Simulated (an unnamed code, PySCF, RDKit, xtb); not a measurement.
# CH6O3SZr: ranking a sample of isomers

A sample of isomers of CH6O3SZr is drawn. Aim: find which of them has the lowest free energy at 298.15 K, then its properties. The sample is small against all isomers, and the most stable one of this formula need not be in it. One structure proposed beforehand is put among the starts (marked given), to see whether the search confirms or beats it.

Plan: many cheap relaxations first (GFN2-xTB), then density-functional screening, relaxation at PBE0-D4/def2-SVP, vibrations (at GFN2-xTB) and a final energy. The numbers are computed, not measured.

1 further run of the same task is left out (set aside as unsound or not needed).

**1. Candidates**

Isomers were drawn by moving bonds and hydrogen atoms under normal valences; this is a sample, not all of them. O–O, O–halogen and N–halogen bonds and N–N–N chains are not drawn. That gives 1 candidate.

```
label                    SMILES     spin
 c206  C[S][Zr]([OH])([OH])[OH]  singlet
```

Candidates are built by distance geometry, with a force field where one applies, in up to four conformers (letters a to d). 5 more come from a given structure, shaken or with two atoms exchanged.

**2. Search with GFN2-xTB**

All 9 starts are relaxed the same way. One of them, c654 (given structure shaken), in full:

The input, start.xyz:

```xyz
12
c654
C     -0.885162    -0.916276     1.452286
O      2.857686     0.227302    -1.912377
O     -0.971415    -0.294616    -1.413105
O      0.371838     2.387874     0.569056
S      1.706812    -1.690766     1.189680
Zr     0.307759     0.116559     0.053866
H     -1.108637    -1.187573     1.348399
H     -0.645243    -1.802772     2.431704
H     -0.399316     0.220944     2.191083
H      2.544282     1.805028    -2.644516
H     -1.520065    -0.223975    -2.785562
H     -0.648385     2.500156     0.450188
```

Command:

```
$ xtb start.xyz --gfn 2 --opt
```

Standard output, shortened:

```text
* xtb version 6.7.1
[...]
          :  # basis functions                  42          :
[...]
          :  # electrons                        38          :
[...]
          :  Hamiltonian                  GFN2-xTB          :
[...]
          :  net charge                          0          :
          :  unpaired electrons                  0          :
[...]
   *** convergence criteria satisfied after 32 iterations ***
[...]
   *** GEOMETRY OPTIMIZATION CONVERGED AFTER 47 ITERATIONS ***
[...]
   *** convergence criteria satisfied after 3 iterations ***
[...]
         ::                     SUMMARY                     ::
         :::::::::::::::::::::::::::::::::::::::::::::::::::::
         :: total energy             -22.363967199328 Eh    ::
         :: gradient norm              0.000502904357 Eh/a0 ::
         :: HOMO-LUMO gap              2.597978401339 eV    ::
         ::.................................................::
         :: SCC energy               -22.512007840796 Eh    ::
         :: -> isotropic ES            0.148361989212 Eh    ::
         :: -> anisotropic ES         -0.009567349817 Eh    ::
         :: -> anisotropic XC          0.001080426359 Eh    ::
         :: -> dispersion             -0.006929800948 Eh    ::
         :: repulsion energy           0.148040641468 Eh    ::
         :: add. restraining           0.000000000000 Eh    ::
         :: total charge              -0.000000000000 e     ::
         :::::::::::::::::::::::::::::::::::::::::::::::::::::
[...]
        19        2.0000           -0.3464987              -9.4287 (HOMO)
        20                         -0.2510247              -6.8307 (LUMO)
[...]
          | TOTAL ENERGY              -22.363967199328 Eh   |
          | GRADIENT NORM               0.000502904357 Eh/α |
          | HOMO-LUMO GAP               2.597978401339 eV   |
           -------------------------------------------------
[...]
```

**3. Distinct minima at GFN2-xTB**

9 of the 9 relaxations converged; the search merged 6 into others by its test of bonds and energy. 3 distinct structures remain:

```
label    start                       SMILES after     spin  energy (kcal/mol)
 c757  altered           C[S][Zr]([OH])([OH])[OH]  singlet                0.0
c206b    drawn           C[S][Zr]([OH])([OH])[OH]  singlet                0.3
 c867  altered  [OH][Zr]1([OH])([OH2])[CH2][S]1 ‡  singlet               47.2
```

‡ marks the bonded skeleton alone, with all bonds drawn single: no Lewis structure was assigned that passes a check against the bond lengths.

**4. Second filter: single points**

A choice of the minima (the low ones first, few conformers of a pattern, up to a cap) and the lowest that fell apart get a single point at r2SCAN-D4/def2-SVP on the tight-binding geometry, and one at HF/STO-3G for comparison. Some singlets are also tried as triplets at the same geometry (label ending in t). The first, c757:

The input, input.yaml:

```yaml
basis:
  gaussian: {orbitals: def2-SVP}
crystal:
  periodic: [false, false, false]
  atoms:
    - {symbol: C, position_ang: [-0.643887, -1.129629, 1.528665]}
    - {symbol: O, position_ang: [1.937672, 0.690566, -1.886779]}
    - {symbol: O, position_ang: [-1.110079, 0.191444, -1.521118]}
    - {symbol: O, position_ang: [0.282164, 1.896821, 0.581972]}
    - {symbol: S, position_ang: [0.961841, -1.490236, 0.669317]}
    - {symbol: Zr, position_ang: [0.539628, 0.509507, -0.661225]}
    - {symbol: H, position_ang: [-1.437079, -1.012851, 0.778552]}
    - {symbol: H, position_ang: [-0.866118, -1.976125, 2.176811]}
    - {symbol: H, position_ang: [-0.524231, -0.222443, 2.130354]}
    - {symbol: H, position_ang: [2.508214, 1.398999, -2.201674]}
    - {symbol: H, position_ang: [-1.244434, 0.188647, -2.477485]}
    - {symbol: H, position_ang: [-0.495914, 2.464739, 0.645177]}
output: {orbitals: {seedname: orbitals}}
scf: {lower_state_search: off}
hamiltonian: {xc: {name: r2SCAN}, dispersion: d4}
```

Command:

```
$ dft run input.yaml --threads 2 --pin off --max-ram 6090MiB --events-out events.jsonl --progress --plain --runs-dir runs
```

Standard output, shortened:

```text
Warning: RAYON_NUM_THREADS=2 ignored (pool sized by the plan → 2); use --threads N
Functional definition: r2SCAN
  name "r2SCAN"
[...]
1418 factors; their error is unknown
[...]
mean field -19385.16232788 eV, -712.3915758145 hartree, gradient 6.5e-6 eV, S^2 0.000000; 0 other end points of the search recorded, 0 dependent functions left out
reference -19385.16236156 eV, -712.3915770525 hartree; 32, 32 occupied and 103, 103 virtual orbitals, 1418 factors
Total energy: -19385.24075617 eV, -712.3944580011 hartree
Checks for a lower state left out: stability, starts, cluster_reference, orbital_swaps, neighbouring_geometries, increment
```

It took 4.2 s on 2 threads of Arm Neoverse V1, shared host; peak memory 0.18 GiB.

Relative energies in kcal/mol, each column from its lowest structure that stays in one piece:

```
label                             SMILES     spin  GFN2-xTB  HF/STO-3G  r2SCAN-D4/def2-SVP
 c757           C[S][Zr]([OH])([OH])[OH]  singlet       0.0        0.0                 0.0
c206b           C[S][Zr]([OH])([OH])[OH]  singlet       0.3        7.0                 3.4
 c867  [OH][Zr]1([OH])([OH2])[CH2][S]1 ‡  singlet      47.2       47.4                32.1
c757t           C[S][Zr]([OH])([OH])[OH]  triplet         –          –               109.8
c867t  [OH][Zr]1([OH])([OH2])[CH2][S]1 ‡  triplet         –          –               118.1
```

‡ marks the bonded skeleton alone, with all bonds drawn single: no Lewis structure was assigned that passes a check against the bond lengths.

**5. Relaxing the best candidates**

3 candidates are relaxed at PBE0-D4/def2-SVP (chosen among the lowest in one piece). The first, c757:

input.yaml, as its differences from that of step 4:

```diff
@@ -1,3 +1 @@
-basis:
-  gaussian: {orbitals: def2-SVP}
 crystal:
@@ -17,4 +15,14 @@
     - {symbol: H, position_ang: [-0.495914, 2.464739, 0.645177]}
-output: {orbitals: {seedname: orbitals}}
-scf: {lower_state_search: off}
-hamiltonian: {xc: {name: r2SCAN}, dispersion: d4}
+basis:
+  gaussian:
+    orbitals: def2-SVP
+magnetization:
+  spin_polarized: false
+  initial_magnetization: 0
+hamiltonian:
+  xc: {name: PBE0}
+  dispersion: d4
+scf:
+  lower_state_search: off
+relax:
+  f_tol: 0.006
```

Command:

```
$ dft run input.yaml --threads 2 --pin off --max-ram 6090MiB --events-out events.jsonl --progress --plain --runs-dir runs
```

Standard output:

```text
Warning: RAYON_NUM_THREADS=2 ignored (pool sized by the plan → 2); use --threads N
The last accepted step is kept in runs//last_step.txt (removed where the run ends without a failure and the disk answers)
Functional definition: PBE0
  name "PBE0"
  parameter a = 0.25
  parameter kappa = 0.804
  parameter beta = 0.06672455060314922
  exchange = (1 - a)*pbe_x(kappa = kappa, mu = beta*pi^2/3) + a*exact_x
  correlation = pbe_c(beta = beta)
these checks for a lower state are left out or cut short: stability, starts, cluster_reference, orbital_swaps, neighbouring_geometries, increment
1440 factors; integrals over basis functions are off by at most 2.3e-4 eV
mean field evaluation 1: about -19361.9848 eV, gradient 9.1e1 eV
mean field evaluation 2: about -19322.2250 eV, gradient 1.7e2 eV
mean field evaluation 4: about -19376.6789 eV, gradient 6.5e0 eV
mean field evaluation 8: about -19376.8400 eV, gradient 3.8e-1 eV
mean field evaluation 16: about -19376.8403 eV, gradient 3.6e-4 eV
mean field -19376.84034402 eV, -712.0857485485 hartree, gradient 9.1e-6 eV, S^2 0.000000; 0 other end points of the search recorded, 0 dependent functions left out
the calculation of the forces begins
reference -19376.84041164 eV, -712.0857510335 hartree; 32, 32 occupied and 103, 103 virtual orbitals, 1440 factors
relax step   1: F+E_penalty+E_count = -19377.10957506 eV  Δ(F+E_penalty+E_count) = +0.000e0 eV  max|allowed force component| = 2.067e0 eV/Å  Δτ_max = 0.0000 Å  (17 SCF iters, accepted)
these checks for a lower state are left out or cut short: stability, starts, cluster_reference, orbital_swaps, neighbouring_geometries, increment
1440 factors; integrals over basis functions are off by at most 2.4e-4 eV
mean field -19377.15865649 eV, -712.0974463160 hartree, gradient 6.4e-6 eV, S^2 0.000000; 0 other end points of the search recorded, 0 dependent functions left out
the calculation of the forces begins
reference -19377.15872413 eV, -712.0974488017 hartree; 32, 32 occupied and 103, 103 virtual orbitals, 1440 factors
relax step   2: F+E_penalty+E_count = -19377.41297453 eV  Δ(F+E_penalty+E_count) = -3.034e-1 eV  max|allowed force component| = 5.401e-1 eV/Å  Δτ_max = 0.1945 Å  (21 SCF iters, accepted)
these checks for a lower state are left out or cut short: stability, starts, cluster_reference, orbital_swaps, neighbouring_geometries, increment
1440 factors; integrals over basis functions are off by at most 2.5e-4 eV
mean field evaluation 32: about -19377.1951 eV, gradient 4.8e-4 eV
mean field -19377.19508552 eV, -712.0987850582 hartree, gradient 2.0e-6 eV, S^2 0.000000; 0 other end points of the search recorded, 0 dependent functions left out
the calculation of the forces begins
reference -19377.19515322 eV, -712.0987875463 hartree; 32, 32 occupied and 103, 103 virtual orbitals, 1440 factors
relax step   3: F+E_penalty+E_count = -19377.45007657 eV  Δ(F+E_penalty+E_count) = -3.710e-2 eV  max|allowed force component| = 3.213e-1 eV/Å  Δτ_max = 0.0711 Å  (21 SCF iters, accepted)
[... from here on, the SCF cycles and remarks between the steps are left out ...]
relax step   4: F+E_penalty+E_count = -19377.50594267 eV  Δ(F+E_penalty+E_count) = -5.587e-2 eV  max|allowed force component| = 4.203e-1 eV/Å  Δτ_max = 0.1582 Å  (19 SCF iters, accepted)
relax step   5: F+E_penalty+E_count = -19377.53637396 eV  Δ(F+E_penalty+E_count) = -3.043e-2 eV  max|allowed force component| = 6.951e-1 eV/Å  Δτ_max = 0.1290 Å  (19 SCF iters, accepted)
relax step   6: F+E_penalty+E_count = -19377.58236007 eV  Δ(F+E_penalty+E_count) = -4.599e-2 eV  max|allowed force component| = 1.424e-1 eV/Å  Δτ_max = 0.2000 Å  (26 SCF iters, accepted)
relax step   7: F+E_penalty+E_count = -19377.57984359 eV  Δ(F+E_penalty+E_count) = +2.516e-3 eV  max|allowed force component| = 2.626e-1 eV/Å  Δτ_max = 0.2000 Å  (20 SCF iters, rejected (line search))
relax step   8: F+E_penalty+E_count = -19377.59422643 eV  Δ(F+E_penalty+E_count) = -1.187e-2 eV  max|allowed force component| = 7.653e-2 eV/Å  Δτ_max = 0.1000 Å  (19 SCF iters, accepted)
relax step   9: F+E_penalty+E_count = -19377.59581293 eV  Δ(F+E_penalty+E_count) = -1.587e-3 eV  max|allowed force component| = 1.317e-2 eV/Å  Δτ_max = 0.0389 Å  (22 SCF iters, accepted)
relax step  10: F+E_penalty+E_count = -19377.59620416 eV  Δ(F+E_penalty+E_count) = -3.912e-4 eV  max|allowed force component| = 5.262e-2 eV/Å  Δτ_max = 0.0376 Å  (22 SCF iters, accepted)
relax step  11: F+E_penalty+E_count = -19377.59127305 eV  Δ(F+E_penalty+E_count) = +4.931e-3 eV  max|allowed force component| = 3.771e-1 eV/Å  Δτ_max = 0.1090 Å  (21 SCF iters, rejected (line search))
relax step  12: F+E_penalty+E_count = -19377.59651745 eV  Δ(F+E_penalty+E_count) = -3.133e-4 eV  max|allowed force component| = 3.539e-2 eV/Å  Δτ_max = 0.0435 Å  (21 SCF iters, accepted)
relax step  13: F+E_penalty+E_count = -19377.59666745 eV  Δ(F+E_penalty+E_count) = -1.500e-4 eV  max|allowed force component| = 3.307e-2 eV/Å  Δτ_max = 0.0209 Å  (22 SCF iters, accepted)
relax step  14: F+E_penalty+E_count = -19377.59680469 eV  Δ(F+E_penalty+E_count) = -1.372e-4 eV  max|allowed force component| = 1.377e-2 eV/Å  Δτ_max = 0.0084 Å  (15 SCF iters, accepted)
relax step  15: F+E_penalty+E_count = -19377.59683389 eV  Δ(F+E_penalty+E_count) = -2.919e-5 eV  max|allowed force component| = 1.920e-2 eV/Å  Δτ_max = 0.0137 Å  (23 SCF iters, accepted)
relax step  16: F+E_penalty+E_count = -19377.59688259 eV  Δ(F+E_penalty+E_count) = -4.870e-5 eV  max|allowed force component| = 1.065e-2 eV/Å  Δτ_max = 0.0061 Å  (14 SCF iters, accepted)
these checks for a lower state are left out or cut short: stability, starts, cluster_reference, orbital_swaps, neighbouring_geometries, increment
1440 factors; integrals over basis functions are off by at most 3.0e-4 eV
mean field evaluation 128: about -19377.3437 eV, gradient 1.5e-3 eV
mean field -19377.34368611 eV, -712.1042460291 hartree, gradient 2.7e-6 eV, S^2 0.000000; 0 other end points of the search recorded, 0 dependent functions left out
the calculation of the forces begins
reference -19377.34375420 eV, -712.1042485317 hartree; 32, 32 occupied and 103, 103 virtual orbitals, 1440 factors
relax step  17: F+E_penalty+E_count = -19377.59693172 eV  Δ(F+E_penalty+E_count) = -4.914e-5 eV  max|allowed force component| = 2.099e-3 eV/Å  Δτ_max = 0.0064 Å  (14 SCF iters, accepted)
Total energy: -19377.59699982 eV, -712.1135551364 hartree
Atom 0 at    -0.665728    -1.302579     1.594704 Å, force    -0.000869     0.001329    -0.001011 eV/Å
Atom 1 at     2.100335     0.900874    -1.767336 Å, force     0.000029    -0.002099     0.001597 eV/Å
Atom 2 at    -1.019269     0.146334    -1.777357 Å, force    -0.000784     0.000609    -0.000399 eV/Å
Atom 3 at     0.052050     2.226499     0.289494 Å, force     0.000091     0.000112     0.000118 eV/Å
Atom 4 at     0.990131    -1.180011     0.821313 Å, force    -0.000861     0.001125     0.001616 eV/Å
Atom 5 at     0.505716     0.668667    -0.734187 Å, force    -0.000167    -0.000214    -0.001141 eV/Å
Atom 6 at    -1.476482    -1.108696     0.875633 Å, force     0.001273     0.000193    -0.000276 eV/Å
Atom 7 at    -0.789481    -2.327628     1.971035 Å, force     0.000748    -0.001361     0.000463 eV/Å
Atom 8 at    -0.755663    -0.604749     2.439046 Å, force     0.000892    -0.000839    -0.000132 eV/Å
Atom 9 at     2.834773     1.128351    -2.335186 Å, force    -0.000538     0.000882    -0.000200 eV/Å
Atom 10 at    -1.722842    -0.063010    -2.388544 Å, force    -0.000121     0.000123    -0.000518 eV/Å
Atom 11 at    -0.145763     3.025386     0.773953 Å, force     0.000307     0.000139    -0.000116 eV/Å
Dipole moment:    -0.337184     0.494808    -0.335859 e Å
Checks for a lower state left out: stability, starts, cluster_reference, orbital_swaps, neighbouring_geometries, increment
```

Wall time 73 s (2 threads of Arm Neoverse V1, shared host); peak memory 0.34 GiB.

Energy change by step (eV): 0.0000, -0.3034, -0.3405, -0.3964, -0.4268, -0.4728, -0.4703, -0.4847, -0.4862, -0.4866, -0.4817, -0.4869, -0.4871, -0.4872, -0.4873, -0.4873, -0.4874.

After the run. Bond lengths: C1–S5 1.832 Å, O2–Zr6 1.914 Å, O3–Zr6 1.920 Å, O4–Zr6 1.918 Å, S5–Zr6 2.464 Å, C1–H7 1.101 Å, C1–H8 1.099 Å, C1–H9 1.099 Å, O2–H10 0.956 Å, O3–H11 0.955 Å, O4–H12 0.955 Å. Some angles: C1–S5–Zr6 98.0°, O2–Zr6–O3 113.7°, O2–Zr6–O4 112.7°, O2–Zr6–S5 105.5°, O3–Zr6–O4 108.8°, O3–Zr6–S5 107.2°, O4–Zr6–S5 108.6°, S5–C1–H7 112.2°, S5–C1–H8 108.0°, S5–C1–H9 110.8°.

**6. Ranking at PBE0-D4/def2-SVP**

```
label     spin  r2SCAN-D4/def2-SVP (kcal/mol)  PBE0-D4/def2-SVP, relaxed (kcal/mol)  time                  note
c206b  singlet                            3.4                                   0.0  82 s  same minimum as c757
 c757  singlet                            0.0                                   0.0  73 s                      
 c867  singlet                           32.1                                  34.0  83 s
```

c206b: Bond lengths: C1–S5 1.832 Å, O2–Zr6 1.920 Å, O3–Zr6 1.918 Å, O4–Zr6 1.914 Å, S5–Zr6 2.464 Å, C1–H7 1.099 Å, C1–H8 1.101 Å, C1–H9 1.099 Å, O2–H10 0.955 Å, O3–H11 0.955 Å, O4–H12 0.956 Å. Some angles: C1–S5–Zr6 98.0°, O2–Zr6–O3 108.8°, O2–Zr6–O4 113.7°, O2–Zr6–S5 107.2°, O3–Zr6–O4 112.7°, O3–Zr6–S5 108.7°, O4–Zr6–S5 105.5°, S5–C1–H7 110.8°, S5–C1–H8 112.2°, S5–C1–H9 108.0°.

c757: Bond lengths: C1–S5 1.832 Å, O2–Zr6 1.914 Å, O3–Zr6 1.920 Å, O4–Zr6 1.918 Å, S5–Zr6 2.464 Å, C1–H7 1.101 Å, C1–H8 1.099 Å, C1–H9 1.099 Å, O2–H10 0.956 Å, O3–H11 0.955 Å, O4–H12 0.955 Å. Some angles: C1–S5–Zr6 98.0°, O2–Zr6–O3 113.7°, O2–Zr6–O4 112.7°, O2–Zr6–S5 105.5°, O3–Zr6–O4 108.8°, O3–Zr6–S5 107.2°, O4–Zr6–S5 108.6°, S5–C1–H7 112.2°, S5–C1–H8 108.0°, S5–C1–H9 110.8°.

c867: Bond lengths: C1–S5 1.824 Å, C1–Zr6 2.196 Å, O2–Zr6 2.320 Å, O3–Zr6 1.939 Å, O4–Zr6 1.927 Å, S5–Zr6 2.444 Å, O2–H7 0.966 Å, O2–H8 0.973 Å, O4–H9 0.956 Å, C1–H10 1.101 Å, O3–H11 0.955 Å, C1–H12 1.100 Å. Some angles: C1–S5–Zr6 59.9°, S5–C1–Zr6 74.2°, C1–Zr6–O2 123.3°, C1–Zr6–O3 106.7°, C1–Zr6–O4 109.6°, C1–Zr6–S5 45.9°, O2–Zr6–O3 89.0°, O2–Zr6–O4 108.7°, O2–Zr6–S5 79.2°, O3–Zr6–O4 118.8°.

**7. Harmonic analysis of the finalists**

The lowest few go on as finalists. In this search the thermal terms come from GFN2-xTB at its own nearest minimum. The first, c757:

The input, start.xyz:

```xyz
12
c757
C     -0.665728    -1.302579     1.594704
O      2.100335     0.900874    -1.767336
O     -1.019269     0.146334    -1.777357
O      0.052050     2.226499     0.289494
S      0.990131    -1.180011     0.821313
Zr     0.505716     0.668667    -0.734187
H     -1.476482    -1.108696     0.875633
H     -0.789481    -2.327628     1.971035
H     -0.755663    -0.604749     2.439046
H      2.834773     1.128351    -2.335186
H     -1.722842    -0.063010    -2.388544
H     -0.145763     3.025386     0.773953
```

Command:

```
$ xtb start.xyz --gfn 2 --ohess tight
```

Standard output, shortened:

```text
[...]
         ::                     SUMMARY                     ::
         :::::::::::::::::::::::::::::::::::::::::::::::::::::
         :: total energy             -22.363970225989 Eh    ::
         :: gradient norm              0.000147146366 Eh/a0 ::
         :: HOMO-LUMO gap              2.596496796337 eV    ::
         ::.................................................::
         :: SCC energy               -22.511803452270 Eh    ::
         :: -> isotropic ES            0.148343341878 Eh    ::
         :: -> anisotropic ES         -0.009592606700 Eh    ::
         :: -> anisotropic XC          0.001072097376 Eh    ::
         :: -> dispersion             -0.006931053449 Eh    ::
         :: repulsion energy           0.147833226281 Eh    ::
         :: add. restraining           0.000000000000 Eh    ::
         :: total charge              -0.000000000000 e     ::
         :::::::::::::::::::::::::::::::::::::::::::::::::::::
[...]
          | TOTAL ENERGY              -22.363970225990 Eh   |
          | TOTAL ENTHALPY            -22.280419954081 Eh   |
          | TOTAL FREE ENERGY         -22.332731479248 Eh   |
          | GRADIENT NORM               0.000147123338 Eh/α |
[...]
```

**8. Zero-point energy and free-energy terms**

As xtb prints them, at 298.15 K, with its own treatment of low modes:

```
label                             SMILES     spin  lowest mode (cm⁻¹)  zero-point (kcal/mol)  G − E (kcal/mol)
 c757     [CH3][S][Zr]([OH])([OH])[OH] ‡  singlet                  58                   44.0              19.6
 c867  [OH][Zr]1([OH])([OH2])[CH2][S]1 ‡  singlet                  42                   42.5              18.3
```

‡ marks the bonded skeleton alone, with all bonds drawn single: no Lewis structure was assigned that passes a check against the bond lengths.

(Part 1 of 2 ends here.)
